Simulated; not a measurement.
# ClH4NSi: interaction energy of a dimer with the counterpoise correction, by script

Wanted for ClH4NSi: the interaction energy of a dimer with the counterpoise correction. SMILES: N[SiH2]Cl.

All numbers are computed with an electronic-structure code, driven from Python. Level of theory: MP2/def2-SVPD.

### Step 1. Starting point

Bond lengths: N1–Si2 1.651 Å, Si2–Cl3 2.024 Å, N1–H4 1.066 Å, N1–H5 1.036 Å, Si2–H6 1.494 Å, Si2–H7 1.498 Å. Angles: N1–Si2–Cl3 107.5°, N1–Si2–H6 108.4°, N1–Si2–H7 109.0°, Cl3–Si2–H6 109.2°, Cl3–Si2–H7 110.9°, H6–Si2–H7 111.7°, Si2–N1–H4 105.8°, Si2–N1–H5 110.3°, H4–N1–H5 104.0°.

The script holds or builds the structure itself.

### Step 2. The script

The input, dimer.py:

```python
# -*- coding: utf-8 -*-
"""Interaction energy of two ClH4NSi molecules, with the counterpoise correction."""

import dft as az

FIRST = [
    ("N", (-0.7883, -0.2696, -0.6956)),
    ("Si", (0.5504, 0.0179, 0.2264)),
    ("Cl", (0.5739, -1.3561, 1.7122)),
    ("H", (-0.8955, 0.5835, -1.3253)),
    ("H", (-1.6402, -0.2542, -0.1059)),
    ("H", (0.4285, 1.3825, 0.8214)),
    ("H", (1.7715, -0.1041, -0.6334)),
]
SECOND = [
    ("N", (-1.2407, -2.9907, 4.8838)),
    ("Si", (-2.3356, -1.9744, 4.1816)),
    ("Cl", (-1.7247, -0.0785, 4.5398)),
    ("H", (-1.6918, -3.9561, 4.8719)),
    ("H", (-1.1434, -2.7721, 5.892)),
    ("H", (-3.6638, -2.1929, 4.8289)),
    ("H", (-2.3849, -2.2507, 2.7097)),
]

def energy(atoms, ghosts=()):
    molecule = az.Crystal.molecule()
    for symbol, xyz in atoms:
        molecule = molecule.atom(symbol, xyz)
    calc = (
        molecule.calculation()
        .basis(gaussian="def2-SVPD")
        .correlation("MP2")
    )
    deck = calc.input()
    if ghosts:
        deck = deck.set(az.key.basis.gaussian.ghost_atoms, [{"symbol": s, "position_ang": list(xyz)} for s, xyz in ghosts])
    return az.Session.from_dict(deck).plan().execute().report["free_energy_ev"]


def main():
    # ghost atoms carry the functions of the partner
    both = energy(FIRST + SECOND)
    alone = energy(FIRST) + energy(SECOND)
    ghosted = energy(FIRST, SECOND) + energy(SECOND, FIRST)
    print(f"dimer {both:.6f} eV")
    print(f"interaction, uncorrected   {96.485332 * (both - alone):8.3f} kJ/mol")
    print(f"interaction, counterpoise  {96.485332 * (both - ghosted):8.3f} kJ/mol")
    print(f"basis-set superposition    {96.485332 * (alone - ghosted):8.3f} kJ/mol")


if __name__ == "__main__":
    main()
```

### Step 3. The calls as engine input

The package turns the script's settings into the engine's input (first run):

```yaml
crystal:
  periodic: [false, false, false]
  atoms:
    - { symbol: "N", position_ang: [-0.7883, -0.2696, -0.6956] }
    - { symbol: Si, position_ang: [0.5504, 0.0179, 0.2264] }
    - { symbol: Cl, position_ang: [0.5739, -1.3561, 1.7122] }
    - { symbol: H, position_ang: [-0.8955, 0.5835, -1.3253] }
    - { symbol: H, position_ang: [-1.6402, -0.2542, -0.1059] }
    - { symbol: H, position_ang: [0.4285, 1.3825, 0.8214] }
    - { symbol: H, position_ang: [1.7715, -0.1041, -0.6334] }
    - { symbol: "N", position_ang: [-1.2407, -2.9907, 4.8838] }
    - { symbol: Si, position_ang: [-2.3356, -1.9744, 4.1816] }
    - { symbol: Cl, position_ang: [-1.7247, -0.0785, 4.5398] }
    - { symbol: H, position_ang: [-1.6918, -3.9561, 4.8719] }
    - { symbol: H, position_ang: [-1.1434, -2.7721, 5.892] }
    - { symbol: H, position_ang: [-3.6638, -2.1929, 4.8289] }
    - { symbol: H, position_ang: [-2.3849, -2.2507, 2.7097] }
basis:
  gaussian:
    orbitals: def2-SVPD
correlation:
  method: mp2
```

### Step 4. The run

On the command line:

```console
> python dimer.py
```

Output:

```text
dimer -43834.510942 eV
interaction, uncorrected    -12.972 kJ/mol
interaction, counterpoise    -3.415 kJ/mol
basis-set superposition       9.557 kJ/mol
```

Run time: 39 s. Hardware: 1 thread of Intel Xeon Platinum 8259CL at 2.50GHz (Skylake/Cascade Lake), shared host; peak memory 0.65 GiB.

### Step 5. Inputs of later runs

The engine's inputs for some of the other runs:

Run 3, against run 1:

```diff
@@ -4,7 +3,0 @@
-    - { symbol: "N", position_ang: [-0.7883, -0.2696, -0.6956] }
-    - { symbol: Si, position_ang: [0.5504, 0.0179, 0.2264] }
-    - { symbol: Cl, position_ang: [0.5739, -1.3561, 1.7122] }
-    - { symbol: H, position_ang: [-0.8955, 0.5835, -1.3253] }
-    - { symbol: H, position_ang: [-1.6402, -0.2542, -0.1059] }
-    - { symbol: H, position_ang: [0.4285, 1.3825, 0.8214] }
-    - { symbol: H, position_ang: [1.7715, -0.1041, -0.6334] }
```

Run 4, against run 1:

```diff
@@ -11,7 +10,0 @@
-    - { symbol: "N", position_ang: [-1.2407, -2.9907, 4.8838] }
-    - { symbol: Si, position_ang: [-2.3356, -1.9744, 4.1816] }
-    - { symbol: Cl, position_ang: [-1.7247, -0.0785, 4.5398] }
-    - { symbol: H, position_ang: [-1.6918, -3.9561, 4.8719] }
-    - { symbol: H, position_ang: [-1.1434, -2.7721, 5.892] }
-    - { symbol: H, position_ang: [-3.6638, -2.1929, 4.8289] }
-    - { symbol: H, position_ang: [-2.3849, -2.2507, 2.7097] }
@@ -20,0 +14,8 @@
+    ghost_atoms:
+      - { symbol: "N", position_ang: [-1.2407, -2.9907, 4.8838] }
+      - { symbol: Si, position_ang: [-2.3356, -1.9744, 4.1816] }
+      - { symbol: Cl, position_ang: [-1.7247, -0.0785, 4.5398] }
+      - { symbol: H, position_ang: [-1.6918, -3.9561, 4.8719] }
+      - { symbol: H, position_ang: [-1.1434, -2.7721, 5.892] }
+      - { symbol: H, position_ang: [-3.6638, -2.1929, 4.8289] }
+      - { symbol: H, position_ang: [-2.3849, -2.2507, 2.7097] }
```

Run 5, against run 1:

```diff
@@ -4,7 +3,0 @@
-    - { symbol: "N", position_ang: [-0.7883, -0.2696, -0.6956] }
-    - { symbol: Si, position_ang: [0.5504, 0.0179, 0.2264] }
-    - { symbol: Cl, position_ang: [0.5739, -1.3561, 1.7122] }
-    - { symbol: H, position_ang: [-0.8955, 0.5835, -1.3253] }
-    - { symbol: H, position_ang: [-1.6402, -0.2542, -0.1059] }
-    - { symbol: H, position_ang: [0.4285, 1.3825, 0.8214] }
-    - { symbol: H, position_ang: [1.7715, -0.1041, -0.6334] }
@@ -20,0 +14,8 @@
+    ghost_atoms:
+      - { symbol: "N", position_ang: [-0.7883, -0.2696, -0.6956] }
+      - { symbol: Si, position_ang: [0.5504, 0.0179, 0.2264] }
+      - { symbol: Cl, position_ang: [0.5739, -1.3561, 1.7122] }
+      - { symbol: H, position_ang: [-0.8955, 0.5835, -1.3253] }
+      - { symbol: H, position_ang: [-1.6402, -0.2542, -0.1059] }
+      - { symbol: H, position_ang: [0.4285, 1.3825, 0.8214] }
+      - { symbol: H, position_ang: [1.7715, -0.1041, -0.6334] }
```

Lines on the test bed's own set-up are left out of the output.

A comment line of the script is reworded here; the code is as run.

### Step 6. What each run gave

One row for each of the 5 runs:

```tsv
run	system	ghost atoms	energy (eV)	iterations in all	CPU time (s)
1	Cl2H8N2Si2	not set	-43834.5109	14	16
2	ClH4NSi	not set	-21917.1882	14	1.9
3	ClH4NSi	not set	-21917.1883	14	2.1
4	ClH4NSi	a list of 7	-21917.2430	14	9.1
5	ClH4NSi	a list of 7	-21917.2326	14	9.1
```

Totals carry meaning only in balanced differences at one level of theory.

### Step 7. Results

| quantity | value |
| --- | --- |
| interaction energy, uncorrected | -12.972 kJ/mol |
| interaction energy, counterpoise | -3.415 kJ/mol |
| runs compared | 5 |

**Reading.** The counterpoise correction takes away 74 % of the apparent binding. Uncorrected it is -12.972 kJ/mol, with the counterpoise correction -3.415 kJ/mol; the difference, 9.56 kJ/mol, is the superposition error. The dimer is a generated trial pose of unrelaxed monomers, not a minimum, so the figure is no binding energy, and the basis set is small.
